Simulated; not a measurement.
# F3HOTi: molecular dynamics, part 2 of 2

The plan is to follow the molecule's vibrations and see whether its bonds hold. The start is relaxed first. Runs: 250 steps of 0.25 fs at constant energy, with velocities drawn for 500 K; 250 steps of 0.5 fs under a Langevin thermostat at 2000 K.

RKS PBE-D4/def2-SVP.

## 7. Frames from the trajectory

Extended XYZ, with forces in eV/Å:

```xyz
6
time_fs=7.8 T=310 dE=0.0988
Ti   -0.011   -0.032   -0.006    1.252    0.578   -1.266
O    -0.139   -0.111    1.732   -1.458   -0.241    2.044
H    -0.915   -0.233    2.379    1.462    0.225   -1.162
F     1.705    0.032   -0.555   -1.091   -0.097    0.470
F    -0.844    1.403   -0.592    0.023   -0.129    0.089
F    -0.831   -1.411   -0.675   -0.188   -0.336   -0.175
6
time_fs=15.5 T=198 dE=0.1566
Ti    0.006   -0.031   -0.006    0.897    0.442   -0.911
O    -0.185   -0.124    1.739   -1.869   -0.441    2.001
H    -1.005   -0.318    2.347    2.054    0.483   -1.508
F     1.710    0.049   -0.588   -1.030   -0.138    0.555
F    -0.834    1.397   -0.590    0.028   -0.108    0.066
F    -0.844   -1.409   -0.649   -0.080   -0.238   -0.203
6
time_fs=23.5 T=208 dE=0.1516
Ti    0.033   -0.025   -0.016   -0.867   -0.274    0.487
O    -0.228   -0.135    1.761   -1.361   -0.448    0.805
H    -1.058   -0.399    2.313    1.891    0.605   -1.331
F     1.685    0.061   -0.605    0.097   -0.104    0.227
F    -0.823    1.388   -0.587   -0.010    0.076   -0.053
F    -0.859   -1.412   -0.627    0.250    0.146   -0.135
6
time_fs=31.2 T=204 dE=0.1534
Ti    0.049   -0.023   -0.020   -2.104   -0.642    1.151
O    -0.254   -0.142    1.767   -0.099   -0.111   -0.250
H    -1.070   -0.462    2.237    0.777    0.310   -0.510
F     1.663    0.070   -0.614    1.129   -0.063   -0.106
F    -0.813    1.381   -0.585   -0.082    0.253   -0.141
F    -0.866   -1.412   -0.611    0.378    0.253   -0.144
6
time_fs=39.0 T=227 dE=0.1412
Ti    0.043   -0.027   -0.012   -0.992   -0.177    0.247
O    -0.258   -0.143    1.750    1.782    0.713   -0.732
H    -1.049   -0.503    2.123   -1.321   -0.595    0.721
F     1.671    0.077   -0.625    0.537   -0.117    0.138
F    -0.805    1.381   -0.586   -0.139    0.261   -0.114
F    -0.863   -1.404   -0.600    0.133   -0.084   -0.260
6
time_fs=47.0 T=66 dE=0.2253
Ti    0.024   -0.034   -0.001    0.839    0.631   -1.198
O    -0.246   -0.141    1.732    2.794    1.351   -0.366
H    -1.017   -0.534    2.048   -2.672   -1.358    1.375
F     1.695    0.081   -0.631   -0.630   -0.210    0.573
F    -0.801    1.390   -0.592   -0.126    0.096   -0.001
F    -0.856   -1.400   -0.596   -0.206   -0.510   -0.383
6
time_fs=54.8 T=173 dE=0.1696
Ti    0.014   -0.033   -0.004    0.992    0.618   -1.091
O    -0.228   -0.138    1.742    2.022    1.061   -0.422
H    -0.987   -0.561    2.083   -1.897   -1.055    1.104
F     1.702    0.077   -0.621   -0.935   -0.217    0.631
F    -0.802    1.401   -0.597   -0.055   -0.068    0.068
F    -0.855   -1.411   -0.605   -0.127   -0.338   -0.290
6
time_fs=62.5 T=375 dE=0.0647
Ti    0.015   -0.026   -0.018   -0.312   -0.135    0.247
O    -0.204   -0.134    1.769    0.085   -0.031   -0.413
H    -0.949   -0.585    2.221    0.257    0.161   -0.113
F     1.683    0.068   -0.592   -0.266   -0.139    0.307
F    -0.804    1.411   -0.601    0.000   -0.097    0.042
F    -0.857   -1.432   -0.622    0.236    0.241   -0.070
```

On run 1: The temperature starts at 500 K and averages 177 K in the second half, where it ranges from 44 to 375 K. The total energy strays from its start by at most 0.14 meV/atom, 0.7 % of the mean kinetic energy, so a step of 0.25 fs is short enough over this time. No bond forms or breaks.

## 8. Run 2

250 steps of 0.5 fs under a Langevin thermostat at 2000 K, starting from the last frame of an earlier run, with new velocities.

Input file input.yaml:

```yaml
crystal:
  periodic: [false, false, false]
  atoms:
    - { symbol: Ti, position_ang: [0.01465, -0.026152, -0.018228] }
    - { symbol: O, position_ang: [-0.203685, -0.134124, 1.768677] }
    - { symbol: H, position_ang: [-0.948976, -0.584699, 2.221412] }
    - { symbol: F, position_ang: [1.682959, 0.068084, -0.591855] }
    - { symbol: F, position_ang: [-0.804149, 1.411505, -0.601283] }
    - { symbol: F, position_ang: [-0.856481, -1.431584, -0.621846] }
basis:
  gaussian: { orbitals: def2-SVP }
hamiltonian:
  xc: pbe
  dispersion: d4
md:
  timestep: 0.5
  n_steps: 250
  ensemble: nvt_langevin
  temperature: 2000.0
  initial_velocities: maxwell_boltzmann
  seed: 217652
  friction: 0.01
```

Launch:

```sh
$ dft run input.yaml --threads 2 --pin off --max-ram 3072MiB --backend cpu --events-out ev --progress --plain --runs-dir out
```

Standard output, shortened:

```text
Warning: RAYON_NUM_THREADS=2 ignored (pool sized by the plan → 2); use --threads N
[...]
Functional definition: PBE
[...]
1025 factors; their error is unknown
[...]
mean field -33310.40789108 eV, -1224.1349113917 hartree, gradient 6.6e-5 eV, S^2 0.000000; 0 other end points of the search recorded, 0 dependent functions left out
[...]
reference -33310.40799060 eV, -1224.1349150490 hartree; 29, 29 occupied and 63, 63 virtual orbitals, 1025 factors
md step     0: t =     0.00 fs  T =  1666.7 K  F+E_penalty+E_count = -33310.51067332 eV  E_kin = 1.292600 eV  (28 SCF iters)
[...]
md step    18: t =     9.00 fs  T =   501.6 K  F+E_penalty+E_count = -33309.99270765 eV  E_kin = 0.389001 eV  (31 SCF iters, 3 dispersion substeps)
[...]
md step    36: t =    18.00 fs  T =   955.2 K  F+E_penalty+E_count = -33310.26638905 eV  E_kin = 0.740801 eV  (31 SCF iters, 3 dispersion substeps)
[...]
md step    54: t =    27.00 fs  T =   888.6 K  F+E_penalty+E_count = -33310.33582694 eV  E_kin = 0.689161 eV  (29 SCF iters, 3 dispersion substeps)
[...]
md step    72: t =    36.00 fs  T =   782.8 K  F+E_penalty+E_count = -33310.08066311 eV  E_kin = 0.607135 eV  (30 SCF iters, 3 dispersion substeps)
md step    73: t =    36.50 fs  T =   758.7 K  F+E_penalty+E_count = -33310.06952329 eV  E_kin = 0.588383 eV  (30 SCF iters, 3 dispersion substeps)
md step    74: t =    37.00 fs  T =   674.7 K  F+E_penalty+E_count = -33310.06234469 eV  E_kin = 0.523238 eV  (30 SCF iters, 3 dispersion substeps)
```

## 9. The output, continued: dynamics from the last frame of an earlier run

Output, continued, shortened:

```text
md step    75: t =    37.50 fs  T =   686.0 K  F+E_penalty+E_count = -33310.05940918 eV  E_kin = 0.532059 eV  (29 SCF iters, 3 dispersion substeps)
[...]
md step    99: t =    49.50 fs  T =  1115.4 K  F+E_penalty+E_count = -33310.27856083 eV  E_kin = 0.865096 eV  (30 SCF iters, 3 dispersion substeps)
[...]
md step   123: t =    61.50 fs  T =  1064.5 K  F+E_penalty+E_count = -33309.92237000 eV  E_kin = 0.825587 eV  (29 SCF iters, 3 dispersion substeps)
[...]
md step   147: t =    73.50 fs  T =  1260.3 K  F+E_penalty+E_count = -33309.95629092 eV  E_kin = 0.977461 eV  (31 SCF iters, 3 dispersion substeps)
[...]
md step   170: t =    85.00 fs  T =  1246.2 K  F+E_penalty+E_count = -33309.96787286 eV  E_kin = 0.966500 eV  (31 SCF iters, 3 dispersion substeps)
md step   171: t =    85.50 fs  T =  1342.8 K  F+E_penalty+E_count = -33309.96368118 eV  E_kin = 1.041412 eV  (32 SCF iters, 3 dispersion substeps)
```

## 10. The log goes on: dynamics from the last frame of an earlier run

The log, continued, shortened:

```text
md step   172: t =    86.00 fs  T =  1417.6 K  F+E_penalty+E_count = -33309.98667146 eV  E_kin = 1.099413 eV  (32 SCF iters, 3 dispersion substeps)
[...]
md step   191: t =    95.50 fs  T =   916.6 K  F+E_penalty+E_count = -33309.93483474 eV  E_kin = 0.710887 eV  (31 SCF iters, 3 dispersion substeps)
[...]
md step   210: t =   105.00 fs  T =  1514.3 K  F+E_penalty+E_count = -33310.13191214 eV  E_kin = 1.174467 eV  (31 SCF iters, 3 dispersion substeps)
[...]
md step   229: t =   114.50 fs  T =  1475.7 K  F+E_penalty+E_count = -33310.28649519 eV  E_kin = 1.144490 eV  (31 SCF iters, 3 dispersion substeps)
[...]
md step   248: t =   124.00 fs  T =   817.8 K  F+E_penalty+E_count = -33310.09742931 eV  E_kin = 0.634227 eV  (31 SCF iters, 3 dispersion substeps)
md step   249: t =   124.50 fs  T =   937.4 K  F+E_penalty+E_count = -33310.06285598 eV  E_kin = 0.726989 eV  (31 SCF iters, 3 dispersion substeps)
[...]
md step   250: t =   125.00 fs  T =   977.6 K  F+E_penalty+E_count = -33310.04522297 eV  E_kin = 0.758193 eV  (28 SCF iters, 3 dispersion substeps)
Total energy: -33310.04532296 eV, -1224.1215872592 hartree
Atom 0 at     0.282019    -0.264540     0.353169 Å, force     0.837724     1.389125    -1.798591 eV/Å
Atom 1 at     0.258211    -0.290273     2.058493 Å, force    -1.025533    -2.537090     4.655365 eV/Å
Atom 2 at    -0.009740    -1.115341     2.686861 Å, force     0.818590     2.757095    -1.912781 eV/Å
Atom 3 at     1.931241     0.098607    -0.146518 Å, force     0.151734    -0.038960    -0.219199 eV/Å
Atom 4 at    -0.924177     0.694956    -0.456473 Å, force    -0.386922     0.920541    -0.049989 eV/Å
Atom 5 at    -0.332801    -1.778587    -0.056317 Å, force    -0.395593    -2.490712    -0.674805 eV/Å
Dipole moment:    -0.063436    -0.280442     0.460287 e Å
```

It took 2.4 min on 2 threads of AMD EPYC 9R45 (Zen 5), shared host; peak memory 0.15 GiB.

## 11. What the atoms did

The trajectory, every 13 steps (energies from step 0):

```
time (fs)  T (K)  potential energy change (meV/atom)
      0.0   1667                                 0.0
      6.5    710                                61.7
     13.0    580                                89.7
     19.5    890                                29.7
     26.0    982                                24.2
     32.5    808                                62.3
     39.0    612                                76.0
     45.5    800                                45.6
     52.0   1261                                45.3
     58.5    917                                95.3
     65.0   1173                                96.4
     71.5   1298                                94.2
     78.0   1457                                85.2
     84.5   1325                                86.7
     91.0   1182                                97.6
     97.5    956                               100.9
    104.0   1354                                88.2
    110.5   1423                                29.9
    117.0    996                                77.0
    123.5    980                                63.0
    125.0    978                                77.6
```

time (fs), T (K) and a bar:
```
      0.0       1667 ##############################
      5.5        819 ###########
     11.0        345 
     16.5       1087 #################
     21.5        980 ##############
     27.0        889 ############
     32.5        808 ##########
     38.0        630 ######
     43.5        700 ########
     49.0       1155 ##################
     54.5        959 ##############
     60.0       1019 ###############
     65.0       1173 ###################
     70.5       1412 ########################
     76.0       1459 #########################
     81.5       1195 ###################
     87.0       1462 #########################
     92.5       1388 ########################
     98.0        925 #############
    103.5       1172 ###################
    108.5       1413 ########################
    114.0       1645 ##############################
    119.5       1013 ###############
    125.0        978 ##############
```

Maxima of the velocity power spectrum (cm⁻¹, relative height; resolution about 530 cm⁻¹): 670 (75).

## 12. Snapshots as a file

Positions (Å) and forces (eV/Å):

```xyz
6
time_fs=15.5 T=994 dE=0.4120
Ti    0.017    0.044    0.036   -1.701   -2.540   -2.573
O    -0.079   -0.109    1.777    0.397    0.135    0.870
H    -1.028    0.055    1.878   -0.819    0.051    0.945
F     1.580   -0.014   -0.641    1.453    0.137   -0.229
F    -0.885    1.398   -0.595   -0.179    0.299    0.137
F    -0.805   -1.490   -0.628    0.849    1.919    0.850
6
time_fs=31.0 T=967 dE=0.3251
Ti   -0.050    0.046    0.028    0.549    0.046    2.222
O    -0.035   -0.049    1.916   -0.368    0.442   -0.940
H    -0.358    0.130    2.862    0.538   -0.260   -1.989
F     1.566   -0.038   -0.720   -0.704    0.441    0.567
F    -1.007    1.427   -0.552    0.438   -0.636    0.171
F    -0.665   -1.467   -0.563   -0.452   -0.033   -0.031
6
time_fs=47.0 T=1011 dE=0.2273
Ti   -0.057    0.078    0.120    0.607   -0.472   -1.775
O    -0.070    0.032    1.889    0.186    0.167    0.077
H     0.220   -0.235    2.784   -0.075    0.059   -0.391
F     1.510    0.006   -0.772   -0.853    0.625    1.065
F    -1.076    1.384   -0.587    0.617   -0.865    0.624
F    -0.517   -1.519   -0.470   -0.482    0.485    0.400
6
time_fs=62.5 T=1126 dE=0.5949
Ti    0.015    0.055    0.156   -1.618   -1.587   -0.184
O     0.034    0.001    1.895    0.700   -0.324    2.128
H     0.606   -0.680    2.325   -0.362    0.437    0.049
F     1.412    0.003   -0.738    3.782    0.776   -1.461
F    -1.037    1.166   -0.578   -1.510    1.615   -0.659
F    -0.334   -1.562   -0.366   -0.992   -0.918    0.127
6
time_fs=78.0 T=1457 dE=0.5115
Ti    0.033   -0.063    0.242    2.946    2.573   -1.208
O     0.186   -0.044    2.048   -0.330    0.635   -0.812
H     0.651   -0.782    2.459    0.274   -0.418    0.443
F     1.627    0.022   -0.731   -1.727    0.333    1.589
F    -1.047    1.040   -0.614   -0.091   -0.127    0.546
F    -0.214   -1.646   -0.186   -1.073   -2.997   -0.557
6
time_fs=94.0 T=922 dE=0.6571
Ti    0.108   -0.113    0.271    0.669   -2.099    1.343
O     0.356   -0.123    2.187   -2.296    3.662   -5.733
H     0.692   -0.735    2.762    1.669   -3.090    2.647
F     1.685    0.082   -0.534   -1.037    0.010    0.604
F    -1.053    0.960   -0.588    0.730   -0.689    0.967
F    -0.265   -1.884   -0.018    0.265    2.207    0.172
6
time_fs=109.5 T=1513 dE=0.1993
Ti    0.194   -0.174    0.320    0.525   -2.036    2.087
O     0.361   -0.263    2.122    0.014   -0.167    0.240
H     0.587   -0.888    2.873   -0.350    0.877   -1.204
F     1.773    0.073   -0.338    0.690    0.190   -0.453
F    -0.988    0.786   -0.468   -1.001    1.159   -0.353
F    -0.313   -1.819    0.007    0.122   -0.023   -0.317
6
time_fs=125.0 T=978 dE=0.4654
Ti    0.282   -0.265    0.353    0.838    1.389   -1.799
O     0.258   -0.290    2.058   -1.026   -2.537    4.655
H    -0.010   -1.115    2.687    0.819    2.757   -1.913
F     1.931    0.099   -0.146    0.152   -0.039   -0.219
F    -0.924    0.695   -0.457   -0.387    0.920   -0.050
F    -0.333   -1.779   -0.056   -0.396   -2.491   -0.675
```

Reading of run 2. Against a set 2000 K the second half averages 1247 K with a spread of 204 K; 83 meV/atom has gone into potential energy, and a thermostat that acts over some 100 fs has not made it up in 125 fs. The bonding pattern survives the run.

## 13. Outcome

This closing draws on all 2 parts.

| quantity | value |
| --- | --- |
| relaxation of the start | 9 moves, 0.539 eV lower |
| run 1: length | 250 steps of 0.25 fs |
| run 1: temperature, first and last step | 500 and 375 K |
| run 1: temperature, second half | mean 177 K, from 44 to 375 K |
| run 1: potential energy, second half | +28 meV/atom from this run's first step |
| run 1: largest change of the total energy | 0.14 meV/atom |
| run 1: bonds formed or broken | 0 |
| run 2: length | 250 steps of 0.5 fs |
| run 2: temperature, first and last step | 1667 and 978 K |
| run 2: temperature, second half | mean 1247 K, from 818 to 1645 K |
| run 2: potential energy, second half | +83 meV/atom from this run's first step |
| run 2: bonds formed or broken | 0 |

Mean temperatures of the second halves: 177 K, 1247 K. No bond formed or broke in any run. Averages from a run of 125 fs with 6 atoms are rough. The nuclei move classically, without zero-point motion, which matters most for hydrogen.
